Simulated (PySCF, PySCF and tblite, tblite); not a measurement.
# C₉H₁₈: conformers and averaged spectra, part 2 of 4

PySCF and tblite. Atoms count from 0.

## 7. GFN2-xTB relaxation, conformer 6

What the job is given:

```
{"job": {"xc": "GFN2-xTB", "basis": "xTB", "kind": "relax"}, "charge": 0, "multiplicity": 1}
C      3.189800     0.854400     0.081800
C      2.578800    -0.507900    -0.216600
C      1.305300    -0.448600    -1.032500
C     -0.008300    -0.549600    -0.226000
C     -1.212000    -0.606900    -1.169600
C     -2.544200    -0.692800    -0.433500
C     -2.692500     0.450500     0.565200
C     -1.510400     0.502500     1.540100
C     -0.173700     0.575300     0.803400
H      3.419400     1.379400    -0.843600
H      4.104100     0.747000     0.654900
H      2.497700     1.485400     0.661300
H      3.325400    -1.080800    -0.763700
H      2.424200    -1.059500     0.726000
H      1.279400     0.473100    -1.647600
H      1.313000    -1.286200    -1.728200
H      0.020600    -1.504000     0.337100
H     -1.215500     0.283900    -1.813100
H     -1.120700    -1.466100    -1.840400
H     -2.595700    -1.651200     0.101200
H     -3.370300    -0.660600    -1.144200
H     -3.627800     0.326600     1.130500
H     -2.759900     1.408200     0.043400
H     -1.535000    -0.403400     2.170600
H     -1.622000     1.366700     2.204300
H     -0.112000     1.547000     0.300800
H      0.622200     0.543900     1.550600
```

Standard output:

```text
step      E/eV     max force
  0    -774.87362    0.873
  1    -774.90285    0.218
  2    -774.90744    0.146
  3    -774.91387    0.117
  4    -774.91632    0.092
  5    -774.91924    0.092
  6    -774.92085    0.081
  7    -774.92248    0.072
  8    -774.92384    0.079
  9    -774.92526    0.082
 10    -774.92658    0.082
 11    -774.92779    0.079
 12    -774.92876    0.063
 13    -774.92948    0.058
 14    -774.93002    0.048
 15    -774.93044    0.047
 16    -774.93079    0.048
 17    -774.93106    0.042
 18    -774.93127    0.035
 19    -774.93127    0.035
 20    -774.93136    0.032
 21    -774.93158    0.021
 22    -774.93165    0.022
 23    -774.93185    0.028
 24    -774.93197    0.027
 25    -774.93209    0.024
 26    -774.93217    0.024
 27    -774.93226    0.020
 28    -774.93234    0.025
 29    -774.93242    0.018
 30    -774.93248    0.019
 31    -774.93253    0.018
 32    -774.93260    0.017
 33    -774.93266    0.017
 34    -774.93272    0.018
 35    -774.93278    0.019
 36    -774.93285    0.021
 37    -774.93294    0.023
 38    -774.93302    0.025
 39    -774.93308    0.022
 40    -774.93312    0.014
 41    -774.93315    0.012
 42    -774.93318    0.012
 43    -774.93320    0.015
 44    -774.93324    0.016
 45    -774.93329    0.016
 46    -774.93335    0.021
 47    -774.93342    0.026
 48    -774.93350    0.028
 49    -774.93361    0.025
 50    -774.93371    0.021
 51    -774.93381    0.020
 52    -774.93389    0.019
 53    -774.93399    0.022
 54    -774.93408    0.022
 55    -774.93416    0.018
 56    -774.93420    0.010
 57    -774.93423    0.013
 58    -774.93427    0.015
 59    -774.93432    0.015
 60    -774.93437    0.016
 61    -774.93441    0.012
 62    -774.93443    0.009
 63    -774.93445    0.009
 64    -774.93447    0.007
 65    -774.93448    0.007
 66    -774.93449    0.007
 67    -774.93451    0.008
 68    -774.93452    0.006
 69    -774.93453    0.007
 70    -774.93454    0.006
 71    -774.93455    0.008
 72    -774.93456    0.006
 73    -774.93457    0.005
 74    -774.93458    0.004
 75    -774.93458    0.006
 76    -774.93459    0.007
 77    -774.93460    0.005
 78    -774.93460    0.006
 79    -774.93461    0.004
 80    -774.93461    0.005
 81    -774.93461    0.003
```

Gain 0.061 eV; displacement 0.07 Å root mean square.

## 8. GFN2-xTB relaxation, conformer 7

What the job is given:

```
{"job": {"xc": "GFN2-xTB", "basis": "xTB", "kind": "relax"}, "charge": 0, "multiplicity": 1}
C      3.249700     0.076400     0.106800
C      2.174200    -0.997600    -0.021600
C      0.959300    -0.578500    -0.818500
C      0.190500     0.671200    -0.302800
C     -0.328000     0.505100     1.152300
C     -1.491000    -0.482400     1.250200
C     -2.628300    -0.103500     0.310500
C     -2.149400     0.063900    -1.122200
C     -0.972900     1.024600    -1.228700
H      4.130600    -0.325900     0.598600
H      2.887000     0.919700     0.709100
H      3.529100     0.451700    -0.876400
H      2.621500    -1.872000    -0.495900
H      1.886300    -1.339100     0.984500
H      1.269800    -0.364300    -1.849700
H      0.273000    -1.435500    -0.870200
H      0.888300     1.515100    -0.306800
H      0.476800     0.204400     1.824600
H     -0.672400     1.490300     1.505700
H     -1.849300    -0.499200     2.291100
H     -1.140500    -1.489100     1.029200
H     -3.084300     0.834700     0.656700
H     -3.405300    -0.864600     0.372900
H     -2.991100     0.419400    -1.743300
H     -1.872500    -0.913500    -1.531500
H     -0.641800     1.075400    -2.263300
H     -1.329400     2.039500    -0.973500
```

Standard output:

```text
step      E/eV     max force
  0    -774.86345    0.801
  1    -774.89557    0.189
  2    -774.89973    0.128
  3    -774.90633    0.130
  4    -774.90890    0.125
  5    -774.91136    0.079
  6    -774.91245    0.066
  7    -774.91334    0.056
  8    -774.91400    0.063
  9    -774.91472    0.051
 10    -774.91555    0.067
 11    -774.91655    0.075
 12    -774.91758    0.071
 13    -774.91851    0.064
 14    -774.91927    0.053
 15    -774.91990    0.058
 16    -774.92041    0.041
 17    -774.92080    0.042
 18    -774.92107    0.036
 19    -774.92107    0.036
 20    -774.92118    0.020
 21    -774.92136    0.015
 22    -774.92139    0.015
 23    -774.92150    0.015
 24    -774.92155    0.013
 25    -774.92159    0.012
 26    -774.92161    0.010
 27    -774.92164    0.010
 28    -774.92167    0.008
 29    -774.92169    0.009
 30    -774.92170    0.010
 31    -774.92172    0.010
 32    -774.92174    0.010
 33    -774.92176    0.009
 34    -774.92178    0.010
 35    -774.92179    0.009
 36    -774.92181    0.008
 37    -774.92183    0.007
 38    -774.92184    0.007
 39    -774.92185    0.007
 40    -774.92187    0.008
 41    -774.92188    0.008
 42    -774.92189    0.007
 43    -774.92190    0.007
 44    -774.92191    0.006
 45    -774.92192    0.007
 46    -774.92193    0.008
 47    -774.92194    0.006
 48    -774.92195    0.006
 49    -774.92196    0.006
 50    -774.92197    0.008
 51    -774.92198    0.010
 52    -774.92200    0.009
 53    -774.92202    0.009
 54    -774.92204    0.009
 55    -774.92206    0.010
 56    -774.92208    0.010
 57    -774.92210    0.008
 58    -774.92212    0.008
 59    -774.92214    0.009
 60    -774.92216    0.009
 61    -774.92218    0.008
 62    -774.92220    0.009
 63    -774.92222    0.008
 64    -774.92225    0.012
 65    -774.92227    0.014
 66    -774.92230    0.012
 67    -774.92233    0.011
 68    -774.92236    0.011
 69    -774.92238    0.011
 70    -774.92240    0.010
 71    -774.92243    0.012
 72    -774.92246    0.011
 73    -774.92248    0.011
 74    -774.92251    0.011
 75    -774.92254    0.010
 76    -774.92256    0.011
 77    -774.92258    0.009
 78    -774.92261    0.012
 79    -774.92264    0.013
 80    -774.92268    0.013
 81    -774.92272    0.014
 82    -774.92276    0.012
 83    -774.92279    0.011
 84    -774.92283    0.013
 85    -774.92286    0.011
 86    -774.92288    0.012
 87    -774.92289    0.010
 88    -774.92291    0.010
 89    -774.92293    0.013
 90    -774.92297    0.013
 91    -774.92300    0.012
 92    -774.92303    0.011
 93    -774.92306    0.009
 94    -774.92307    0.010
 95    -774.92309    0.008
 96    -774.92310    0.006
 97    -774.92311    0.006
 98    -774.92312    0.007
 99    -774.92313    0.005
100    -774.92313    0.003
```

Gain 0.060 eV; displacement 0.12 Å root mean square.

## 9. GFN2-xTB relaxation, conformer 8

What the job is given:

```
{"job": {"xc": "GFN2-xTB", "basis": "xTB", "kind": "relax"}, "charge": 0, "multiplicity": 1}
C      2.999600     0.855000    -0.697300
C      2.281800    -0.484500    -0.612900
C      1.523400    -0.678400     0.711700
C      0.003500    -0.352100     0.669200
C     -0.786800    -1.376100    -0.159100
C     -2.292100    -1.092500    -0.122400
C     -2.605000     0.344500    -0.538400
C     -1.809000     1.359300     0.292400
C     -0.309200     1.070200     0.233300
H      3.548400     0.921700    -1.629500
H      3.697400     0.983100     0.126200
H      2.282300     1.688800    -0.668700
H      1.637900    -0.629500    -1.466100
H      3.063900    -1.266600    -0.661400
H      1.621400    -1.714000     1.020000
H      1.982900    -0.080000     1.514300
H     -0.346200    -0.461900     1.717800
H     -0.455700    -1.352700    -1.210800
H     -0.601500    -2.387900     0.206100
H     -2.654300    -1.266900     0.903100
H     -2.817300    -1.785400    -0.773700
H     -3.680100     0.531800    -0.417600
H     -2.364800     0.481000    -1.585400
H     -2.161100     1.317600     1.330000
H     -2.013100     2.370600    -0.080300
H      0.019800     1.235900    -0.789800
H      0.214100     1.795300     0.872300
```

Standard output:

```text
step      E/eV     max force
  0    -774.84128    1.059
  1    -774.87518    0.259
  2    -774.87934    0.198
  3    -774.88699    0.111
  4    -774.88892    0.090
  5    -774.89116    0.113
  6    -774.89248    0.094
  7    -774.89399    0.075
  8    -774.89503    0.067
  9    -774.89608    0.072
 10    -774.89730    0.084
 11    -774.89870    0.080
 12    -774.89988    0.071
 13    -774.90071    0.060
 14    -774.90134    0.067
 15    -774.90189    0.061
 16    -774.90234    0.043
 17    -774.90267    0.035
 18    -774.90267    0.035
 19    -774.90282    0.029
 20    -774.90308    0.022
 21    -774.90312    0.020
 22    -774.90329    0.015
 23    -774.90333    0.012
 24    -774.90337    0.012
 25    -774.90340    0.010
 26    -774.90342    0.008
 27    -774.90344    0.008
 28    -774.90346    0.008
 29    -774.90348    0.010
 30    -774.90350    0.012
 31    -774.90352    0.010
 32    -774.90354    0.010
 33    -774.90355    0.010
 34    -774.90357    0.009
 35    -774.90359    0.012
 36    -774.90361    0.010
 37    -774.90361    0.007
 38    -774.90362    0.005
 39    -774.90363    0.007
 40    -774.90363    0.008
 41    -774.90364    0.007
 42    -774.90365    0.007
 43    -774.90366    0.006
 44    -774.90367    0.008
 45    -774.90368    0.007
 46    -774.90368    0.006
 47    -774.90369    0.006
 48    -774.90370    0.007
 49    -774.90371    0.007
 50    -774.90372    0.005
 51    -774.90373    0.006
 52    -774.90374    0.007
 53    -774.90375    0.009
 54    -774.90376    0.008
 55    -774.90377    0.008
 56    -774.90379    0.007
 57    -774.90380    0.007
 58    -774.90380    0.006
 59    -774.90381    0.005
 60    -774.90381    0.006
 61    -774.90382    0.008
 62    -774.90383    0.007
 63    -774.90384    0.004
 64    -774.90384    0.004
```

Relaxing gained 0.063 eV and moved the atoms by 0.04 Å on average (rms).

## 10. Shieldings, conformer 1: PBE0/6-31G*

What the job is given:

```
{"job": {"xc": "PBE0", "basis": "6-31G*", "kind": "nmr", "pop": true}, "charge": 0, "multiplicity": 1}
C     -3.784273    -0.664300    -0.114003
C     -2.354780    -0.652043     0.414447
C     -1.424831     0.136045    -0.506021
C     -0.004483     0.305436     0.043561
C      0.775006     1.312506    -0.806304
C      2.186180     1.517824    -0.264468
C      2.939128     0.192558    -0.222640
C      2.174331    -0.818697     0.624427
C      0.761273    -1.018200     0.083146
H     -4.174667     0.348858    -0.183808
H     -4.432469    -1.236915     0.545541
H     -3.819828    -1.112387    -1.104731
H     -2.340990    -0.202181     1.410005
H     -2.002024    -1.680362     0.508523
H     -1.377635    -0.356676    -1.480344
H     -1.855750     1.128795    -0.662164
H     -0.073667     0.697113     1.065429
H      0.831482     0.945052    -1.834019
H      0.245314     2.267926    -0.823515
H      2.129570     1.933821     0.744429
H      2.723203     2.233509    -0.890932
H      3.939986     0.343283     0.187788
H      3.048382    -0.194439    -1.238551
H      2.118139    -0.457940     1.654372
H      2.704289    -1.773865     0.634194
H      0.815139    -1.430637    -0.927464
H      0.234080    -1.737658     0.711804
```

Standard output:

```text
coarse grid: 20936 points
cycle   1  E = -353.3753186716  dE =  8.698e-01  |g| = 5.285e-01  |ddm| = 4.283e+00
cycle   2  E = -353.3606992747  dE =  1.462e-02  |g| = 5.945e-01  |ddm| = 1.257e+00
cycle   3  E = -353.4547312265  dE = -9.403e-02  |g| = 4.092e-02  |ddm| = 6.750e-01
cycle   4  E = -353.4550293419  dE = -2.981e-04  |g| = 2.011e-02  |ddm| = 6.464e-02
cycle   5  E = -353.4551226163  dE = -9.327e-05  |g| = 5.406e-03  |ddm| = 2.437e-02
cycle   6  E = -353.4551299988  dE = -7.383e-06  |g| = 4.917e-04  |ddm| = 5.796e-03
final grid: 197568 points
cycle   7  E = -353.3778055120  dE = -8.661e-05  |g| = 1.136e-02  |ddm| = 4.500e-02
cycle   8  E = -353.3777970996  dE =  8.412e-06  |g| = 1.289e-02  |ddm| = 2.611e-02
cycle   9  E = -353.3778409435  dE = -4.384e-05  |g| = 7.409e-04  |ddm| = 1.374e-02
cycle  10  E = -353.3778410609  dE = -1.174e-07  |g| = 2.384e-04  |ddm| = 1.082e-03
cycle  11  E = -353.3778410743  dE = -1.335e-08  |g| = 6.267e-05  |ddm| = 2.836e-04
cycle  12  E = -353.3778410753  dE = -9.974e-10  |g| = 9.137e-06  |ddm| = 7.550e-05
converged SCF energy = -353.3778410753

GIAO shielding tensors (ppm)
atom      isotropic    diamagn.    paramagn.     s11        s22        s33       span
  0 C      179.622     245.101     -65.479    169.019    173.926    195.921     26.902
  1 C      172.761     245.371     -72.610    159.779    177.148    181.356     21.577
  2 C      154.701     244.708     -90.007    134.758    149.079    180.266     45.508
  3 C      156.572     240.270     -83.697    143.456    158.425    167.836     24.380
  4 C      160.199     245.122     -84.924    153.649    155.706    171.241     17.592
  5 C      168.054     242.574     -74.519    165.551    169.166    169.447      3.897
  6 C      168.120     242.107     -73.987    165.210    167.909    171.242      6.032
  7 C      168.427     243.004     -74.577    165.652    169.545    170.084      4.432
  8 C      163.358     245.624     -82.266    151.581    168.384    170.108     18.527
  9 H       31.466      28.859       2.607     27.304     29.963     37.131      9.827
 10 H       31.206      28.095       3.110     26.489     28.718     38.410     11.921
 11 H       31.512      28.758       2.754     27.291     30.076     37.170      9.879
 12 H       31.100      31.578      -0.477     25.678     31.975     35.648      9.970
 13 H       30.600      31.716      -1.115     24.556     32.774     34.471      9.915
 14 H       31.130      32.549      -1.419     27.171     32.277     33.941      6.770
 15 H       30.976      32.668      -1.692     25.746     32.523     34.659      8.913
 16 H       30.944      32.469      -1.525     27.171     31.475     34.186      7.015
 17 H       31.178      31.858      -0.681     27.334     31.015     35.184      7.850
 18 H       30.642      31.353      -0.711     25.555     30.581     35.789     10.233
 19 H       30.912      29.930       0.982     27.376     29.101     36.258      8.882
 20 H       30.564      29.158       1.406     25.592     28.713     37.389     11.797
 21 H       30.598      28.740       1.858     25.845     28.485     37.465     11.620
 22 H       31.023      29.495       1.528     27.802     28.748     36.520      8.718
 23 H       30.980      30.366       0.614     27.227     29.373     36.340      9.113
 24 H       30.542      29.620       0.922     25.473     28.889     37.264     11.790
 25 H       31.427      32.401      -0.975     27.508     31.168     35.603      8.095
 26 H       30.300      32.176      -1.876     24.211     31.526     35.163     10.952
```

It took 41 s on 1 thread of Arm Neoverse V1, shared host; peak memory 0.83 GiB.

In short: HOMO -7.83 eV, LUMO 2.79 eV; dipole 0.07 D.

Orbitals, density, ELF and potential are computed afterwards from the orbital file.

Frontier orbitals at PBE0/6-31G*, with the share of their density that lies nearest to each atom:

| orbital | energy (eV) | lies on |
| --- | --- | --- |
| HOMO | -7.83 | C3, C4 about 13 % each; C2 9 %; H20, H26 about 8 % each |
| LUMO | 2.79 | H18, H26 about 9 % each; H16, H21 about 7 % each |

ELF in a plane through or near 15 of the atoms.

Values, 10 rows by 14 columns:
```
0.00 0.00 0.00 0.00 0.00 0.00 0.00 0.00 0.00 0.00 0.00 0.00 0.00 0.00
0.00 0.00 0.00 0.00 0.00 0.00 0.06 0.00 0.00 0.00 0.00 0.00 0.00 0.00
0.00 0.00 0.00 0.55 0.88 0.04 0.99 0.58 0.20 0.12 0.00 0.00 0.00 0.00
0.00 0.00 0.00 0.87 1.00 0.58 0.89 0.16 1.00 0.82 0.32 0.90 0.01 0.00
0.00 0.00 0.01 0.05 0.73 0.79 0.83 0.60 0.40 0.27 0.73 0.89 0.04 0.00
0.00 0.00 0.89 1.00 0.28 0.19 0.65 0.55 0.65 0.21 0.66 0.92 0.47 0.00
0.00 0.00 0.50 0.79 0.53 0.29 0.42 0.75 0.28 0.99 0.15 0.97 0.73 0.00
0.00 0.00 0.00 0.01 0.87 0.85 0.26 1.00 0.02 0.97 0.04 0.03 0.00 0.00
0.00 0.00 0.00 0.00 0.71 0.52 0.00 0.35 0.00 0.00 0.00 0.00 0.00 0.00
0.00 0.00 0.00 0.00 0.00 0.00 0.00 0.00 0.00 0.00 0.00 0.00 0.00 0.00
```
The map spans 14.4 Å across and 9.8 Å up, centred on the molecule. Atoms in the plane (x, y in Å): C0 (3.8, 0.0), C1 (2.4, -0.4), C2 (1.4, 0.5), C3 (0.0, 0.2), C4 (-1.0, 1.3), C5 (-2.4, 1.1), C7 (-2.0, -1.4), H9 (4.1, 1.0), H10 (4.6, -0.7), H13 (2.3, -1.4), H15 (1.6, 1.5), H18 (-0.6, 2.3), H20 (-3.1, 1.9), H21 (-3.9, -0.4), H26 (0.1, -1.9).

log10 of the density (e/Å³) in the same plane.

Values, 10 rows by 14 columns:
```
-4.0 -4.0 -4.0 -4.0 -4.0 -4.0 -4.0 -4.0 -4.0 -4.0 -4.0 -4.0 -4.0 -4.0
-4.0 -4.0 -4.0 -3.8 -3.3 -3.2 -2.6 -3.0 -4.0 -4.0 -4.0 -4.0 -4.0 -4.0
-4.0 -4.0 -3.7 -2.1 -1.3 -1.6 -0.7 -1.5 -2.0 -2.4 -3.1 -3.2 -4.0 -4.0
-4.0 -4.0 -3.1 -1.2  0.3 -0.2  0.3 -0.9 -0.2 -1.0 -1.5 -1.4 -2.8 -4.0
-4.0 -4.0 -2.5 -1.3  0.0  0.1  0.2  0.0  0.3 -0.6 -0.2 -0.4 -2.1 -4.0
-4.0 -3.9 -1.6  0.1  0.7 -0.6 -0.1  0.1 -0.1  0.4  0.2  0.0 -1.5 -3.4
-4.0 -4.0 -2.1 -0.9 -0.3  1.1  0.2 -0.2 -0.9  0.2 -0.9 -0.7 -1.8 -3.6
-4.0 -4.0 -3.5 -2.3 -0.7 -0.2 -0.8 -0.3 -1.6 -1.2 -2.1 -2.6 -3.2 -4.0
-4.0 -4.0 -4.0 -3.2 -1.8 -1.7 -2.3 -2.2 -3.0 -3.1 -3.7 -4.0 -4.0 -4.0
-4.0 -4.0 -4.0 -4.0 -3.6 -3.5 -4.0 -4.0 -4.0 -4.0 -4.0 -4.0 -4.0 -4.0
```
The map spans 14.4 Å across and 9.8 Å up, centred on the molecule. Atoms in the plane (x, y in Å): C0 (3.8, 0.0), C1 (2.4, -0.4), C2 (1.4, 0.5), C3 (0.0, 0.2), C4 (-1.0, 1.3), C5 (-2.4, 1.1), C7 (-2.0, -1.4), H9 (4.1, 1.0), H10 (4.6, -0.7), H13 (2.3, -1.4), H15 (1.6, 1.5), H18 (-0.6, 2.3), H20 (-3.1, 1.9), H21 (-3.9, -0.4), H26 (0.1, -1.9).

On the surface of density 0.002 e/bohr³ the electrostatic potential runs from -0.17 to 0.42 V.

(Continued in part 3 of 4.)
